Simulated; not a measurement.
# TlB8: from a guess to a relaxed structure, part 2 of 4

The task: take a trial cell of TlB8 to zero force and stress.

DFT PBE, scalar-relativistic, plane waves, PAW.

## 3. A loose first relaxation

input.yaml

```yaml
crystal:
  lattice:
    - [4.60014215, 0.0, 0.0]
    - [-2.30007108, 3.98383997, 0.0]
    - [0.0, 0.0, 5.37161455]
  atoms:
    - { symbol: Tl, position: [0.0, 0.0, 0.5] }
    - { symbol: B, position: [0.5, 0.0, 0.5] }
    - { symbol: B, position: [0.0, 0.5, 0.5] }
    - { symbol: B, position: [0.5, 0.5, 0.5] }
    - { symbol: B, position: [0.33333333, 0.66666667, 0.22746318] }
    - { symbol: B, position: [0.33333333, 0.66666667, 0.77253682] }
    - { symbol: B, position: [0.66666667, 0.33333333, 0.77253682] }
    - { symbol: B, position: [0.66666667, 0.33333333, 0.22746318] }
    - { symbol: B, position: [0.0, 0.0, 0.0] }
basis:
  ecutwfc: 420
kpoints:
  mp_grid: { grid: [6, 6, 4] }
hamiltonian:
  xc: pbe
scf:
  occupations: { method: gaussian, width: 0.1 }
  lower_state_search: "off"
output:
  forces: true
  stress: true
  eigenvalues: true
relax:
  adjacent_minimum: "off"
  f_tol: 0.04
  max_steps: 70
  cell: { stress_tol: 0.4 }
```

On the command line:

```
dft run input.yaml --threads 1 --pin off --max-ram 2560MiB --backend cpu --events-out ev --progress --plain --runs-dir out
```

The log of the run:

```text
Warning: RAYON_NUM_THREADS=1 ignored (pool sized by the plan → 1); use --threads N
Engine: dft, aarch64-unknown-linux-gnu
Pseudopotentials: kind: paw
Pseudopotential: Tl, paw, valence charge 13, recommended cutoff 420 eV (normal), Tl.paw
Pseudopotential: B, paw, valence charge 3, recommended cutoff 420 eV (normal), B.paw
Functional definition: PBE
  parameter kappa = 0.804
  parameter beta = 0.06672455060314922
  exchange = pbe_x(kappa = kappa, mu = beta*pi^2/3)
  correlation = pbe_c(beta = beta)
Crystal: 9 atoms, lattice volume = 98.441 Å³
Basis set: ecut = 420 eV, 1919 PW (Γ), exchange–correlation on 64×64×72 points (8 copies of the dense FFT grid, shifted against one another)
Bands: 28, of which v1, the nominal top of the filled ones, is band 19 counted from 1 (18 counted from 0)
Symmetry: 24 space group operations
Space group: P6/mmm (ITA 191), of the structure as read, at distance tolerance 4.6e-5 Å
k-points: 21 of 144
Non-local potential: Tl, projectors of the file, l = 0: 2, l = 1: 2, l = 2: 2, l = 3: 1
Non-local potential: B, projectors of the file, l = 0: 2, l = 1: 2, l = 2: 1
PAW form: soft (Blöchl's): semilocal exchange-correlation on the pseudo side does not see the compensation charge
PAW one-centre angular grid: Tl, 590 points (default); XC on 64 Gauss nodes
PAW one-centre angular grid: B, 110 points (default); XC on 64 Gauss nodes
Initial density: superposition of atomic densities (neutral atoms: chi_scale 0, normalization atom), corrected by the library's trained network
Initial wavefunctions: pseudopotential atomic-orbital guess
Functional: x = pbe(κ = 0.804, μ = 0.2195149727645171), c = pbe(β = 0.06672455060314922)
SCF iter   1: F=—  HF=-12672.783513 eV  |F-HF|=—  |Δ(HF+E_count)|=         —  Δρ=9.51e-3  dr2=2.84e-1  ethr=1.77e-3  ⟨swp⟩=5.6  Hψ=2605  notcnv=0  defer=3
preconditioner: auto → Kerker (q_TF=auto, 2.318 Å⁻¹)  [metal: Δε(μ)=0.032 eV  Ē_g=10.005 eV  σ=0.100 eV  W_gap=0.18  n_scr=20 (ndim 8)  ℏωp=22.8 eV  f_vac=0.000  D(μ)=4.47/eV (n_scr^D=40)]
SCF iter   2: F=—  HF=-12672.746744 eV  |F-HF|=—  |Δ(HF+E_count)|=   3.68e-2  Δρ=2.18e-3  dr2=5.04e-3  ethr=7.68e-4  ⟨swp⟩=1.9  Hψ=806  notcnv=0  defer=23
SCF iter   3: F=—  HF=-12672.746740 eV  |F-HF|=—  |Δ(HF+E_count)|=   4.75e-6  Δρ=1.16e-3  dr2=1.16e-3  ethr=1.36e-5  ⟨swp⟩=1.5  Hψ=599  notcnv=0  defer=23
SCF iter   4: F=—  HF=-12672.746774 eV  |F-HF|=—  |Δ(HF+E_count)|=   3.47e-5  Δρ=1.67e-4  dr2=2.59e-5  ethr=3.14e-6  ⟨swp⟩=2.5  Hψ=882  notcnv=0  defer=23
SCF iter   5: F=—  HF=-12672.746805 eV  |F-HF|=—  |Δ(HF+E_count)|=   3.10e-5  Δρ=3.95e-5  dr2=1.95e-6  ethr=7.00e-8  ⟨swp⟩=1.7  Hψ=584  notcnv=0  defer=23
SCF iter   6: F=—  HF=-12672.746806 eV  |F-HF|=—  |Δ(HF+E_count)|=   2.73e-7  Δρ=7.86e-6  dr2=1.73e-7  ethr=5.27e-9  ⟨swp⟩=2.3  Hψ=770  notcnv=0  defer=23
SCF iter   7: F=-12672.746806 eV  HF=-12672.746806 eV  |F-HF|=4.42e-10  |Δ(HF+E_count)|=   8.63e-9  Δρ=1.50e-6  dr2=2.97e-9  ethr=2.70e-10  ⟨swp⟩=8.7  Hψ=2359  notcnv=0
SCF 1 converged in 7 iterations: F = -12672.746806 eV  dr2 = 2.97e-9
relax step   1: F+E_penalty+E_count = -12672.74680557 eV  Δ(F+E_penalty+E_count) = +0.000e0 eV  max|allowed force component| = 4.797e-2 eV/Å  Δτ_max = 0.0000 Å  P = -7.814 GPa  Ω = 98.441 Å³  (7 SCF iters, dr2 threshold 1.00e-7 eV, accepted)
Crystal: 9 atoms, lattice volume = 95.760 Å³
Basis set: ecut = 420 eV, 1871 PW (Γ), exchange–correlation on 64×64×72 points (8 copies of the dense FFT grid, shifted against one another)
Initial density: handed on by an earlier stage of this run
Initial wavefunctions: those handed on with the density
iter 1 solved again at ethr=1.45e-4 eV; its pass at ethr=3.10e-3 eV (dr2=5.37e-2 eV) is discarded
SCF iter   1: F=—  HF=-12674.135108 eV  |F-HF|=—  |Δ(HF+E_count)|=         —  Δρ=6.97e-3  dr2=5.37e-2  ethr=1.45e-4  ⟨swp⟩=1.4  Hψ=3655  notcnv=0
preconditioner: auto → Kerker (q_TF=auto, 2.328 Å⁻¹)  [metal: Δε(μ)=0.024 eV  Ē_g=10.175 eV  σ=0.100 eV  W_gap=0.14  n_scr=20 (ndim 8)  ℏωp=23.1 eV  f_vac=0.000  D(μ)=5.86/eV (n_scr^D=58)]
SCF iter   2: F=—  HF=-12674.127468 eV  |F-HF|=—  |Δ(HF+E_count)|=   7.64e-3  Δρ=4.02e-3  dr2=1.41e-2  ethr=1.45e-4  ⟨swp⟩=1.0  Hψ=588  notcnv=0
SCF iter   3: F=—  HF=-12674.124865 eV  |F-HF|=—  |Δ(HF+E_count)|=   2.60e-3  Δρ=1.01e-3  dr2=2.11e-3  ethr=3.82e-5  ⟨swp⟩=2.4  Hψ=851  notcnv=0
SCF iter   4: F=—  HF=-12674.124639 eV  |F-HF|=—  |Δ(HF+E_count)|=   2.27e-4  Δρ=2.51e-4  dr2=5.76e-5  ethr=5.71e-6  ⟨swp⟩=1.1  Hψ=591  notcnv=0
SCF iter   5: F=—  HF=-12674.124652 eV  |F-HF|=—  |Δ(HF+E_count)|=   1.37e-5  Δρ=6.25e-5  dr2=9.25e-6  ethr=1.56e-7  ⟨swp⟩=2.3  Hψ=797  notcnv=0
SCF iter   6: F=-12674.124652 eV  HF=-12674.124652 eV  |F-HF|=1.16e-7  |Δ(HF+E_count)|=   7.54e-8  Δρ=1.51e-5  dr2=3.33e-7  ethr=2.43e-9  ⟨swp⟩=4.3  Hψ=2596  notcnv=0
SCF 2 converged in 6 iterations: F = -12674.124652 eV  dr2 = 3.33e-7
relax step   2: F+E_penalty+E_count = -12674.12465204 eV  Δ(F+E_penalty+E_count) = -1.378e0 eV  max|allowed force component| = 4.700e-1 eV/Å  Δτ_max = 0.0220 Å  P = -7.178 GPa  Ω = 95.760 Å³  energy of the carried Pulay correction = +2.849e-3 eV  (6 SCF iters, dr2 threshold 9.00e-7 eV, accepted)
Crystal: 9 atoms, lattice volume = 92.895 Å³
Basis set: ecut = 420 eV, 1811 PW (Γ), exchange–correlation on 64×64×72 points (8 copies of the dense FFT grid, shifted against one another)
iter 1 solved again at ethr=5.73e-4 eV; its pass at ethr=3.10e-3 eV (dr2=2.12e-1 eV) is discarded
SCF iter   1: F=—  HF=-12675.778626 eV  |F-HF|=—  |Δ(HF+E_count)|=         —  Δρ=1.03e-2  dr2=2.12e-1  ethr=5.73e-4  ⟨swp⟩=1.1  Hψ=3674  notcnv=0
preconditioner: auto → Kerker (q_TF=auto, 2.340 Å⁻¹)  [metal: Δε(μ)=0.059 eV  Ē_g=10.349 eV  σ=0.100 eV  W_gap=0.31  n_scr=20 (ndim 8)  ℏωp=23.4 eV  f_vac=0.000  D(μ)=5.76/eV (n_scr^D=70)]
SCF iter   2: F=—  HF=-12675.747956 eV  |F-HF|=—  |Δ(HF+E_count)|=   3.07e-2  Δρ=4.69e-3  dr2=2.38e-2  ethr=5.72e-4  ⟨swp⟩=1.1  Hψ=598  notcnv=0
SCF iter   3: F=—  HF=-12675.743396 eV  |F-HF|=—  |Δ(HF+E_count)|=   4.56e-3  Δρ=2.05e-3  dr2=4.23e-3  ethr=6.42e-5  ⟨swp⟩=1.0  Hψ=586  notcnv=0
SCF iter   4: F=—  HF=-12675.742603 eV  |F-HF|=—  |Δ(HF+E_count)|=   7.94e-4  Δρ=2.74e-4  dr2=1.00e-4  ethr=1.14e-5  ⟨swp⟩=2.2  Hψ=738  notcnv=0
SCF iter   5: F=—  HF=-12675.742624 eV  |F-HF|=—  |Δ(HF+E_count)|=   2.13e-5  Δρ=8.48e-5  dr2=1.21e-5  ethr=2.70e-7  ⟨swp⟩=2.3  Hψ=847  notcnv=0
SCF iter   6: F=-12675.742623 eV  HF=-12675.742623 eV  |F-HF|=5.54e-8  |Δ(HF+E_count)|=   6.35e-7  Δρ=1.45e-5  dr2=2.19e-7  ethr=2.43e-9  ⟨swp⟩=4.6  Hψ=2748  notcnv=0
the search or the solves at the SCF's close seem to have found levels that the self-consistency loop had missed (the run counts 2). By its estimate they hold under 1e-12 electrons; where the run keeps them, the occupations were computed again with them
SCF 3 converged in 6 iterations: F = -12675.742623 eV  dr2 = 2.19e-7
relax step   3: F+E_penalty+E_count = -12675.74262325 eV  Δ(F+E_penalty+E_count) = -1.618e0 eV  max|allowed force component| = 6.288e-1 eV/Å  Δτ_max = 0.0195 Å  P = -5.649 GPa  Ω = 92.895 Å³  energy of the carried Pulay correction = +5.982e-3 eV  (6 SCF iters, dr2 threshold 9.00e-7 eV, accepted)
[... from here on, the SCF cycles and remarks between the steps are left out ...]
relax step   4: F+E_penalty+E_count = -12677.28304006 eV  Δ(F+E_penalty+E_count) = -1.540e0 eV  max|allowed force component| = 3.741e-1 eV/Å  Δτ_max = 0.0195 Å  P = -2.252 GPa  Ω = 90.105 Å³  energy of the carried Pulay correction = +9.126e-3 eV  (6 SCF iters, dr2 threshold 9.00e-7 eV, accepted)
relax step   5: F+E_penalty+E_count = -12678.45730366 eV  Δ(F+E_penalty+E_count) = -1.174e0 eV  max|allowed force component| = 1.496e-1 eV/Å  Δτ_max = 0.0078 Å  P = +2.535 GPa  Ω = 88.253 Å³  energy of the carried Pulay correction = +1.126e-2 eV  (6 SCF iters, dr2 threshold 9.00e-7 eV, accepted)
relax step   6: F+E_penalty+E_count = -12679.05423631 eV  Δ(F+E_penalty+E_count) = -5.969e-1 eV  max|allowed force component| = 4.983e-1 eV/Å  Δτ_max = 0.0081 Å  P = -1.183 GPa  Ω = 92.282 Å³  energy of the carried Pulay correction = +6.666e-3 eV  (6 SCF iters, dr2 threshold 9.00e-7 eV, accepted)
relax step   7: F+E_penalty+E_count = -12679.28827956 eV  Δ(F+E_penalty+E_count) = -2.340e-1 eV  max|allowed force component| = 6.572e-1 eV/Å  Δτ_max = 0.0514 Å  P = +5.055 GPa  Ω = 90.878 Å³  energy of the carried Pulay correction = +8.245e-3 eV  (6 SCF iters, dr2 threshold 9.00e-7 eV, accepted)
relax step   8: F+E_penalty+E_count = -12679.38580692 eV  Δ(F+E_penalty+E_count) = -9.753e-2 eV  max|allowed force component| = 3.990e-1 eV/Å  Δτ_max = 0.0788 Å  P = -1.179 GPa  Ω = 96.226 Å³  energy of the carried Pulay correction = +2.348e-3 eV  (6 SCF iters, dr2 threshold 9.00e-7 eV, accepted)
relax step   9: F+E_penalty+E_count = -12679.42404724 eV  Δ(F+E_penalty+E_count) = -3.824e-2 eV  max|allowed force component| = 1.129e-1 eV/Å  Δτ_max = 0.0380 Å  P = +0.107 GPa  Ω = 94.846 Å³  energy of the carried Pulay correction = +3.839e-3 eV  (6 SCF iters, dr2 threshold 9.00e-7 eV, accepted)
relax step  10: F+E_penalty+E_count = -12679.43689934 eV  Δ(F+E_penalty+E_count) = -1.285e-2 eV  max|allowed force component| = 2.420e-2 eV/Å  Δτ_max = 0.0026 Å  P = -0.177 GPa  Ω = 95.411 Å³  energy of the carried Pulay correction = +3.227e-3 eV  (6 SCF iters, dr2 threshold 9.00e-7 eV, accepted)
relax step  11: F+E_penalty+E_count = -12679.43774105 eV  Δ(F+E_penalty+E_count) = -8.417e-4 eV  max|allowed force component| = 8.732e-3 eV/Å  Δτ_max = 0.0006 Å  P = +0.037 GPa  Ω = 95.215 Å³  energy of the carried Pulay correction = +3.439e-3 eV  (5 SCF iters, dr2 threshold 5.64e-7 eV, accepted)
relax step  12: F+E_penalty+E_count = -12679.51439101 eV  Δ(F+E_penalty+E_count) = -7.665e-2 eV  max|allowed force component| = 6.719e-4 eV/Å  Δτ_max = 0.0000 Å  P = +0.733 GPa  Ω = 95.215 Å³  stress off target by 1.14e0 GPa  SCF on the basis re-selected at this cell (its energy is not comparable with the rows above)  (5 SCF iters)
relax step  13: F+E_penalty+E_count = -12679.51776489 eV  Δ(F+E_penalty+E_count) = -3.374e-3 eV  max|allowed force component| = 4.058e-2 eV/Å  Δτ_max = 0.0096 Å  P = +0.007 GPa  Ω = 95.944 Å³  energy of the carried Pulay correction = -8.815e-4 eV  (5 SCF iters, dr2 threshold 9.00e-7 eV, accepted)
relax step  14: F+E_penalty+E_count = -12679.52140004 eV  Δ(F+E_penalty+E_count) = -3.635e-3 eV  max|allowed force component| = 7.773e-2 eV/Å  Δτ_max = 0.0182 Å  P = -0.387 GPa  Ω = 96.647 Å³  energy of the carried Pulay correction = -1.725e-3 eV  (6 SCF iters, dr2 threshold 4.95e-7 eV, accepted)
relax step  15: F+E_penalty+E_count = -12679.52370478 eV  Δ(F+E_penalty+E_count) = -2.305e-3 eV  max|allowed force component| = 1.196e-2 eV/Å  Δτ_max = 0.0200 Å  P = -0.439 GPa  Ω = 97.228 Å³  energy of the carried Pulay correction = -2.417e-3 eV  (6 SCF iters, dr2 threshold 9.00e-7 eV, accepted)
relax step  16: F+E_penalty+E_count = -12679.52443115 eV  Δ(F+E_penalty+E_count) = -7.264e-4 eV  max|allowed force component| = 1.576e-2 eV/Å  Δτ_max = 0.0024 Å  P = -0.066 GPa  Ω = 96.932 Å³  energy of the carried Pulay correction = -2.065e-3 eV  (4 SCF iters, dr2 threshold 6.19e-7 eV, accepted)
iter 1 solved again at ethr=2.45e-7 eV; its pass at ethr=3.10e-3 eV (dr2=9.08e-5 eV) is discarded
SCF iter   1: F=—  HF=-12679.526847 eV  |F-HF|=—  |Δ(HF+E_count)|=         —  Δρ=6.07e-5  dr2=5.47e-7  ethr=2.45e-7  ⟨swp⟩=3.3  Hψ=4518  notcnv=0
preconditioner: auto → Resta (q_TF=auto, 2.324 Å⁻¹)  ε∞=5.5  [insulator: Δε(μ)=0.101 eV  Ē_g=10.833 eV  σ=0.100 eV  W_gap=0.50  n_scr=20 (ndim 8)  ℏωp=22.9 eV  f_vac=0.000  D(μ)=2.44/eV (n_scr^D=20)  ε∞_Penn≈5.5]
SCF iter   2: F=—  HF=-12679.526893 eV  |F-HF|=—  |Δ(HF+E_count)|=   4.58e-5  Δρ=3.25e-5  dr2=1.65e-7  ethr=1.48e-9  ⟨swp⟩=2.5  Hψ=942  notcnv=0
iter 3 did not close the SCF: its close was put off for the readings that it lacked (scf_convergence_deferred on its scf_iter line)
SCF iter   3: F=-12679.526894 eV  HF=-12679.526894 eV  |F-HF|=4.72e-9  |Δ(HF+E_count)|=   9.69e-7  Δρ=2.45e-6  dr2=4.15e-9  ethr=4.46e-10  ⟨swp⟩=2.0  Hψ=944  notcnv=0
iter 4 did not close the SCF: its close was put off for the readings that it lacked (scf_convergence_deferred on its scf_iter line)
SCF iter   4: F=-12679.526894 eV  HF=-12679.526894 eV  |F-HF|=5.11e-10  |Δ(HF+E_count)|=   4.71e-9  Δρ=7.42e-7  dr2=4.63e-10  ethr=1.12e-11  ⟨swp⟩=2.0  Hψ=909  notcnv=0
iter 5 did not close the SCF: its close was put off for the readings that it lacked (scf_convergence_deferred on its scf_iter line)
SCF iter   5: F=-12679.526894 eV  HF=-12679.526894 eV  |F-HF|=0.00e0  |Δ(HF+E_count)|=  5.77e-10  Δρ=9.63e-8  dr2=7.95e-12  ethr=1.25e-12  ⟨swp⟩=2.0  Hψ=860  notcnv=0
SCF iter   6: F=-12679.526894 eV  HF=-12679.526894 eV  |F-HF|=3.64e-12  |Δ(HF+E_count)|=  7.28e-12  Δρ=1.13e-8  dr2=1.11e-13  ethr=1.00e-12  ⟨swp⟩=2.9  Hψ=1710  notcnv=0
SCF 17 converged in 6 iterations: F = -12679.526894 eV  dr2 = 1.11e-13
relax step  17: F+E_penalty+E_count = -12679.52689416 eV  Δ(F+E_penalty+E_count) = -2.463e-3 eV  max|allowed force component| = 1.593e-2 eV/Å  Δτ_max = 0.0000 Å  P = -0.033 GPa  Ω = 96.932 Å³  stress off target by 6.17e-2 GPa  SCF on the basis re-selected at this cell (its energy is not comparable with the rows above)  (6 SCF iters)
basis re-selected at this cell: Δ(F+E_penalty+E_count) = -2.463e-3 eV, ΔP = +0.033 GPa vs the last step (what re-selecting the basis moved, of the pressure what is left beyond the Pulay correction that the steps carried, after the strain that the cell walked since its last selection, with what the two solves' SCF thresholds leave and, on support functions, any second-order correction that the steps lacked; it is no measure of the basis error at this ecutwfc). This SCF's stress stands 6.17e-2 GPa from its target on what of the cell is left free (relax.cell.stress_tol is 4.00e-1 GPa) and its largest allowed force component is 1.59e-2 eV/Å (relax.f_tol is 4.00e-2 eV/Å): within both
SCF converged after 6 iterations
Free energy (F): -12679.526894 eV
Harris-Foulkes:  -12679.526894 eV  (|F-HF|=3.64e-12)
Internal energy: -12679.514671 eV  (E = F + TS)
E sigma→0 (E₀):  -12679.520783 eV
Entropy (-TS):   -0.012223 eV (-1.358 meV/atom)
Fermi energy:    8.119115 eV
--- Per-component energies (eV) ---
  E_band       = 30.342419
  E_kinetic    = 698.541286
  E_local      = -1278.539367  (includes V_loc(G=0)·N_el)
  E_nonlocal   = 413.672277
  E_hartree    = 463.705069
  E_xc         = -478.788210
  E_vxc        = -435.847619  (∫ρ·V_xc dr)
  E_paw        = -10792.986231  (= ΣΔE_a)
  E_vpaw       = -294.894301  (= ΣTr[D̂ρ^β])
  E_aug_tail   = 0.000010  (compensation charges beyond the density's cutoff)
  E_ewald      = -1705.119506
  E_smearing   = -0.012223  (= −TS)
  E_closure    = 0.000000  (closes the sum)
  Σ components = -12679.526894   (vs F -12679.526894, Δ=0.00e0)
--- Forces (eV/Å), atoms counted from 1 ---
  atom   1  Tl    -0.00000000     0.00000000     0.00000000
  atom   2  B     -0.00000000    -0.00000000     0.00000000
  atom   3  B      0.00000000     0.00000000     0.00000000
  atom   4  B      0.00000000     0.00000000     0.00000000
  atom   5  B     -0.00000000     0.00000000     0.01592853
  atom   6  B      0.00000000    -0.00000000    -0.01592853
  atom   7  B      0.00000000     0.00000000    -0.01592853
  atom   8  B     -0.00000000     0.00000000     0.01592853
  atom   9  B      0.00000000    -0.00000000     0.00000000
  max |Σ_I F_I| component: 2.08e-17 eV/Å
--- Stress (GPa, compression-positive) ---
       -0.061693       0.000000      -0.000000
        0.000000      -0.061693      -0.000000
        0.000000      -0.000000       0.024763
  P = ⅓ Tr σ = -0.0329 GPa (-0.329 kbar)
--- Band table (eV; the first three rows and the last of 21) ---
  k-point 0: bands = ["-5.8951", "-5.4848", "-4.2105", "-4.2105", "-4.2097", "-4.2097", "-2.4219", "0.6207", "1.3779", "1.3779", "2.5433", "2.5433", "3.7097", "4.1485", "5.4286", "6.7928", "7.2639", "7.2639", "8.0751", "8.0751", "9.9777", "10.8622", "10.8622", "11.5008", "12.3423", "13.0586", "13.0586", "15.0027"]
  k-point 1: bands = ["-5.7410", "-5.2125", "-4.3246", "-4.3246", "-4.1957", "-4.1957", "-2.2795", "0.4515", "1.3263", "1.6767", "1.6767", "2.9432", "2.9432", "4.3447", "4.4087", "6.1938", "6.1938", "7.9510", "8.4160", "8.4160", "9.8774", "9.8774", "12.1202", "12.4105", "12.7213", "12.7213", "14.1310", "16.5204"]
  k-point 2: bands = ["-5.6276", "-4.7715", "-4.4326", "-4.4326", "-4.1818", "-4.1818", "-2.1195", "-0.7170", "1.8198", "2.0934", "2.0934", "2.5622", "3.4199", "3.4199", "3.5621", "5.1807", "5.1807", "8.2482", "8.2482", "9.5866", "9.5866", "11.0049", "12.4229", "12.4229", "12.4810", "13.6759", "15.9303", "16.5661"]
  k-point 20: bands = ["-5.5642", "-4.4600", "-4.4600", "-4.3602", "-4.3602", "-3.2439", "-3.2439", "-1.3177", "0.8950", "1.2675", "1.2675", "3.2162", "3.2162", "3.5466", "5.6066", "6.2418", "7.7476", "7.7476", "10.1359", "10.1359", "10.5411", "10.5411", "10.5893", "11.4887", "12.9226", "12.9226", "13.5137", "13.5137"]
--- Relaxed structure (15 steps of the walk, 15 accepted, 2 SCFs on fresh bases) ---
  F+E_penalty+E_count = -12679.52689416 eV   max|allowed force component| = 1.593e-2 eV/Å   (the final SCF, on the basis selected at the relaxed cell)
  cell:  # Å, volume = 96.9322 Å³
    - [5.361956335632266, 3.3648166342136705e-9, -9.33314085521745e-18]
    - [-2.6809781707301497, 4.643590398958055, 4.66657043268093e-18]
    - [-1.0898366514724809e-17, 4.27803072797502e-33, 3.893056848539669]
  atoms:
    - { symbol: Tl, position: [5.7777898331617076e-34, -4.542210106354393e-34, 0.49999999999999994] }
    - { symbol: B, position: [0.4999999999999999, 5.096238467297675e-26, 0.49999999999999994] }
    - { symbol: B, position: [1.0162677415286281e-18, 0.49999999999999994, 0.49999999999999994] }
    - { symbol: B, position: [0.49999999999999994, 0.49999999999999994, 0.49999999999999994] }
    - { symbol: B, position: [0.33333333333333326, 0.6666666666666665, 0.25555446913612695] }
    - { symbol: B, position: [0.33333333333333326, 0.6666666666666665, 0.7444455308638734] }
    - { symbol: B, position: [0.6666666666666665, 0.33333333333333326, 0.7444455308638734] }
    - { symbol: B, position: [0.6666666666666665, 0.33333333333333326, 0.25555446913612695] }
    - { symbol: B, position: [1.6726872734779817e-33, 1.2811112535104858e-33, -1.0764755238421483e-19] }
```

Run time: 2.2 min. Hardware: 1 thread of Arm Neoverse N1, shared host; peak memory 0.36 GiB.

The steps of the relaxation:

```
step  energy from step 1 (eV/cell)  largest force component (eV/Å)  pressure (GPa)  volume (Å³)
   1                        0.0000                          0.0480           -7.81        98.44
   2                       -1.3778                          0.4700           -7.18        95.76
   3                       -2.9958                          0.6288           -5.65        92.90
   4                       -4.5362                          0.3741           -2.25        90.10
   5                       -5.7105                          0.1496            2.54        88.25
   6                       -6.3074                          0.4983           -1.18        92.28
   7                       -6.5415                          0.6572            5.06        90.88
   8                       -6.6390                          0.3990           -1.18        96.23
   9                       -6.6772                          0.1129            0.11        94.85
  10                       -6.6901                          0.0242           -0.18        95.41
  11                       -6.6909                          0.0087            0.04        95.21
  12                       -6.7676                          0.0007            0.73        95.21
  13                       -6.7710                          0.0406            0.01        95.94
  14                       -6.7746                          0.0777           -0.39        96.65
  15                       -6.7769                          0.0120           -0.44        97.23
  16                       -6.7776                          0.0158           -0.07        96.93
  17                       -6.7801                          0.0159           -0.03        96.93
```

Step 1 is the start. Steps 12, 17 each repeat the geometry before them on a plane-wave basis chosen anew, so the energy can jump there without any move.

|  | before | after | change |
| --- | --- | --- | --- |
| a (Å) | 4.600 | 5.362 | +16.6 % |
| b (Å) | 4.600 | 5.362 | +16.6 % |
| c (Å) | 5.372 | 3.893 | -27.5 % |
| volume (Å³/atom) | 10.94 | 10.77 | -1.5 % |
| shortest distance (Å) | 1.977 | 1.817 | -8.1 % |
| space group (0.01 Å) | P6/mmm | P6/mmm | same |

The run keeps the 24 symmetry operations of the start, so it could not have lowered the symmetry.

(Part 2 of 4 ends here.)
